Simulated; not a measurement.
# LaSI: the cost of one run

Method: DFT PBE+D3(BJ), scalar-relativistic, plane waves, PAW.

### Step 1. The structure to begin with

It takes space group P3m1 (No. 156, trigonal). Conventional cell: a = 4.443 Å, b = 4.443 Å, c = 32.000 Å, α = 90.00°, β = 90.00°, γ = 120.00°. La (site symmetry 3m) is surrounded by 3 S at 3.14 Å and 3 I at 3.14 Å. S (site symmetry 3m) is surrounded by 3 La at 3.14 Å. Around I (site symmetry 3m) lie 3 La at 3.14 Å.

Structure file:

```xyz
3
Lattice="4.4435 0.0000 0.0000 -2.2217 3.8482 0.0000 0.0000 0.0000 32.0000" Properties=species:S:1:pos:R:3 pbc="T T T"
La    0.0000    0.0000   16.0000
S     0.0000    2.5654   17.8092
I     2.2217    1.2827   14.1908
```

### Step 2. Quick check of gap and forces

Along c the cell is not periodic, so the sheet has no images above or below.

Contents of input.yaml:

```yaml
crystal:
  lattice:
    - [4.44347904, 0.0, 0.0]
    - [-2.22173952, 3.8481657298, 0.0]
    - [0.0, 0.0, 32.0]
  atoms:
    - { symbol: La, position: [0.0, 0.0, 0.5] }
    - { symbol: S, position: [0.3333333333, 0.6666666667, 0.5565389407] }
    - { symbol: I, position: [0.6666666667, 0.3333333333, 0.4434610593] }
  periodic: [true, true, false]
basis:
  ecutwfc: 420
kpoints:
  mp_grid: { grid: [6, 6, 1] }
hamiltonian:
  xc: pbe
  dispersion: d3bj
scf:
  occupations: { method: gaussian, width: 0.1 }
output:
  forces: true
  stress: true
  eigenvalues: true
```

On the command line:

```
$ dft run input.yaml --threads 2 --pin off --max-ram 4096MiB --backend cpu --events-out ev --progress --plain --runs-dir out
```

**Question.** How long does this run take on 2 threads of Arm Neoverse V1, shared host, and how much memory does it need?

About 4.7 s, with a peak of 0.61 GiB.
